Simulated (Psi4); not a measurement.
# SVWN5/6-31G(d) (spherical functions) run of C2H6AlN (SMILES CC#[N+][AlH3-])

What is the energy change on altering one bond length of C2H6AlN at SVWN5/6-31G* (spherical functions)? 

The results are computed with Psi4 1.11.

7 further runs of the same task are left out: 6 that didn't finish, 1 set aside as unsound or not needed.

**1. The system as given**

C2H6AlN: 10 atoms, total charge 0, spin state singlet. As SMILES, `CC#[N+][AlH3-]`. Geometry: relaxed at PBE0-D4/def2-TZVP.

Bond lengths: C1–C2 1.442 Å, C2–N3 1.143 Å, N3–Al4 2.024 Å, C1–H5 1.091 Å, C1–H6 1.091 Å, C1–H7 1.091 Å, Al4–H8 1.600 Å, Al4–H9 1.600 Å, Al4–H10 1.600 Å. Some angles: C1–C2–N3 180.0°, C2–N3–Al4 179.8°, C2–C1–H5 109.6°, C2–C1–H6 109.7°, C2–C1–H7 109.6°, N3–Al4–H8 99.2°, N3–Al4–H9 99.2°, N3–Al4–H10 99.2°, H5–C1–H6 109.3°, H5–C1–H7 109.3°.

**2. The energy at SVWN5/6-31G(d) (spherical functions)**

Input file job.dat:

```
memory 1600 MB

molecule geom {
  0 1
  C     -0.999500     1.544300    -1.216600
  C     -0.344500     0.533500    -0.424400
  N      0.175300    -0.267700     0.204000
  Al     1.099600    -1.682300     1.317900
  H     -1.498900     2.258500    -0.560000
  H     -1.738400     1.077100    -1.869700
  H     -0.261100     2.069000    -1.825000
  H      0.538100    -2.991100     0.588600
  H      0.491000    -1.317100     2.752000
  H      2.621300    -1.275300     1.036200
  symmetry c1
}

set basis 6-31G*
set puream true
set e_convergence 1e-09
set d_convergence 1e-08
set scf_type pk
set dft_radial_points 99
set dft_spherical_points 590

e, wfn = energy('scf', dft_functional={"name": "SVWN5", "x_functionals": {"LDA_X": {}}, "c_functionals": {"LDA_C_VWN": {}}}, return_wfn=True)
oeprop(wfn, 'QUADRUPOLE', 'LOWDIN_CHARGES', 'MULLIKEN_CHARGES')
print_variables()
```

On the command line:

```console
$ psi4 -n 1 job.dat job.out
```

job.out:

```text
[...]
  Running in c1 symmetry.
[...]
  Nuclear repulsion =  131.584283528494694
[...]
  Multiplicity = 1
[...]
  Nalpha       = 19
  Nbeta        = 19
[...]
    Number of basis functions: 72
[...]
   @RKS iter   1:  -374.34203698176987   -3.13685e-01   1.11200e-02 ADIIS/DIIS
[...]
   @RKS iter  11:  -374.68391635235440   -2.76827e-11   8.40733e-09 DIIS
[...]
    Orbital Energies [Eh]
    ---------------------
    Doubly Occupied:
       1A    -55.041474     2A    -13.932730     3A     -9.893152
       4A     -9.860258     5A     -3.842045     6A     -2.476076
       7A     -2.469921     8A     -2.469919     9A     -0.892628
      10A     -0.751895    11A     -0.515680    12A     -0.462546
      13A     -0.462529    14A     -0.455823    15A     -0.362677
      16A     -0.362673    17A     -0.299293    18A     -0.217413
      19A     -0.217405
[...]
  @RKS Final Energy:  -374.68391635235440
   => Energetics <=
    Nuclear Repulsion Energy =            131.5842835284946943
    One-Electron Energy =                -777.8555903784272232
    Two-Electron Energy =                 307.8286962638981663
    DFT Exchange-Correlation Energy =     -36.2413057663199965
    Empirical Dispersion Energy =           0.0000000000000000
    VV10 Nonlocal Energy =                  0.0000000000000000
    Total Energy =                       -374.6839163523544016
[...]
 Multipole Moments:
 ------------------------------------------------------------------------------------
     Multipole            Electronic (a.u.)      Nuclear  (a.u.)        Total (a.u.)
 ------------------------------------------------------------------------------------
 L = 1.  Multiply by 2.5417464519 to convert [e a0] to [Debye]
 Dipole X            :          0.4987826           -1.9450842           -1.4463016
 Dipole Y            :         -0.7823291            3.0049627            2.2226336
 Dipole Z            :          0.6078547           -2.3539534           -1.7460987
 Magnitude           :                                                    3.1750195
 L = 2.  Multiply by 1.3450342976 to convert [e a0^2] to [Debye ang]
 Quadrupole XX       :       -146.1009988          120.9963490          -25.1046498
 Quadrupole XY       :        154.6478102         -156.7216043           -2.0737941
[...]
  Mulliken Charges: (a.u.)
   Center  Symbol    Alpha    Beta     Spin     Total
       1     C     3.31354  3.31354  0.00000 -0.62708
       2     C     2.85963  2.85963  0.00000  0.28073
       3     N     3.59028  3.59028  0.00000 -0.18055
       4    AL     6.50400  6.50400  0.00000 -0.00800
       5     H     0.36771  0.36771  0.00000  0.26457
       6     H     0.36774  0.36774  0.00000  0.26452
       7     H     0.36771  0.36771  0.00000  0.26458
       8     H     0.54311  0.54311  0.00000 -0.08621
       9     H     0.54313  0.54313  0.00000 -0.08626
      10     H     0.54315  0.54315  0.00000 -0.08629
[...]
```

It took 12 s on 1 thread of Intel Xeon Platinum 8259CL at 2.50GHz (Skylake/Cascade Lake), shared host; peak memory 0.54 GiB.

**3. The distorted shape: energy and forces at SVWN5/6-31G(d) (spherical functions)**

Input file calc.dat:

```
memory 1600 MB

molecule {
  C     -2.09812701     2.76954481    -2.12655038
  C     -0.86035640     0.85940965    -0.62950935
  N      0.12192324    -0.65463892     0.55799455
  Al     1.86859710    -3.32784550     2.66296048
  H     -3.04185624     4.11918721    -0.88575621
  H     -3.49444564     1.88666477    -3.36073051
  H     -0.49340749     3.90984335    -3.44875018
  H      0.80751588    -5.80111905     1.28478322
  H      0.71850978    -2.63771752     5.37301672
  H      4.74419334    -2.55872697     2.13062463
  units bohr
  symmetry c1
}

set globals {
  basis                6-31G*
  reference            rks
  puream               true
  e_convergence        1e-09
  d_convergence        1e-08
  scf_type             pk
  dft_radial_points    99
  dft_spherical_points 590
}

energy_value, wavefunction = gradient('scf', dft_functional={"name": "SVWN5", "x_functionals": {"LDA_X": {}}, "c_functionals": {"LDA_C_VWN": {}}}, return_wfn=True)
oeprop(wavefunction, 'MULLIKEN_CHARGES', 'MAYER_INDICES', 'LOWDIN_CHARGES')
print_variables()
```

On the command line:

```console
$ psi4 -i calc.dat -o calc.out -n 1
```

calc.out:

```text
[...]
  Running in c1 symmetry.
[...]
  Nuclear repulsion =  131.009592835058868
[...]
  Multiplicity = 1
[...]
  Nalpha       = 19
  Nbeta        = 19
[...]
    Number of basis functions: 72
[...]
   @RKS iter   1:  -374.32933135847009   -3.47546e-01   1.10461e-02 ADIIS/DIIS
[...]
   @RKS iter  12:  -374.67398245347965   -4.54747e-13   3.25536e-09 DIIS
[...]
  @RKS Final Energy:  -374.67398245347965
   => Energetics <=
    Nuclear Repulsion Energy =            131.0095928350588679
    One-Electron Energy =                -776.7679082424745047
    Two-Electron Energy =                 307.2752789234316992
    DFT Exchange-Correlation Energy =     -36.1909459694956865
    Empirical Dispersion Energy =           0.0000000000000000
    VV10 Nonlocal Energy =                  0.0000000000000000
    Total Energy =                       -374.6739824534796526
[...]
 Multipole Moments:
 ------------------------------------------------------------------------------------
     Multipole            Electronic (a.u.)      Nuclear  (a.u.)        Total (a.u.)
 ------------------------------------------------------------------------------------
 L = 1.  Multiply by 2.5417464519 to convert [e a0] to [Debye]
 Dipole X            :          0.4158636           -1.8486092           -1.4327456
 Dipole Y            :         -0.8474114            3.0735170            2.2261056
 Dipole Z            :          0.6825489           -2.4334439           -1.7508950
 Magnitude           :                                                    3.1739470
[...]
  -Total Gradient:
     Atom            X                  Y                   Z
    ------   -----------------  -----------------  -----------------
       1       -0.050323724273    -0.019068592804     0.026494815009
       2        0.022490802060    -0.038287306232     0.030452446606
       3       -0.024723916598     0.038098206846    -0.029954812810
       4        0.002984152970    -0.004303266405     0.003419779400
       5        0.002783582297    -0.007851998746    -0.003491787639
       6        0.004735188009     0.001958991640     0.007372593683
       7        0.042222902643     0.029304991798    -0.034168495504
       8        0.001434533601     0.002556433013     0.001861627866
       9        0.001530906612    -0.001137751267    -0.002894736875
      10       -0.003134029027    -0.001270418588     0.000909194481
[...]
  Mulliken Charges: (a.u.)
   Center  Symbol    Alpha    Beta     Spin     Total
       1     C     3.31000  3.31000  0.00000 -0.62001
       2     C     2.85116  2.85116  0.00000  0.29768
       3     N     3.59014  3.59014  0.00000 -0.18027
       4    AL     6.50373  6.50373  0.00000 -0.00747
       5     H     0.36724  0.36724  0.00000  0.26552
       6     H     0.36726  0.36726  0.00000  0.26547
       7     H     0.38129  0.38129  0.00000  0.23743
       8     H     0.54311  0.54311  0.00000 -0.08621
       9     H     0.54310  0.54310  0.00000 -0.08621
      10     H     0.54297  0.54297  0.00000 -0.08594
[...]
```

Wall time 16 s (1 thread of Intel Xeon Platinum 8259CL at 2.50GHz (Skylake/Cascade Lake), shared host); peak memory 0.53 GiB.

**4. Outcome**

Level: SVWN5/6-31G* (spherical functions).

```
                                                         quantity          value
                                        first shape: total energy  -374.68392 Eh
                                       first shape: dipole moment         8.07 D
                                         first shape: HOMO energy       -5.92 eV
                                         first shape: LUMO energy       -1.77 eV
                                       first shape: HOMO–LUMO gap        4.15 eV
                                    distorted shape: total energy  -374.67398 Eh
                                   distorted shape: dipole moment         8.07 D
                                     distorted shape: HOMO energy       -5.92 eV
                                     distorted shape: LUMO energy       -2.00 eV
                                   distorted shape: HOMO–LUMO gap        3.92 eV
                        distorted shape: largest force on an atom     3.174 eV/Å
energy change with the C1–H7 bond stretched from 1.091 to 1.255 Å       0.270 eV
```

In words: With the C1–H7 bond stretched from 1.091 to 1.255 Å the energy rises by 0.27 eV (26.1 kJ/mol). The first shape isn't relaxed at this level, so the change isn't measured from a minimum. Mulliken charges (first shape) run from -0.63 on C1 to +0.28 on C2. Mulliken charges (distorted shape) run from -0.62 on C1 to +0.30 on C2; they depend strongly on the basis.
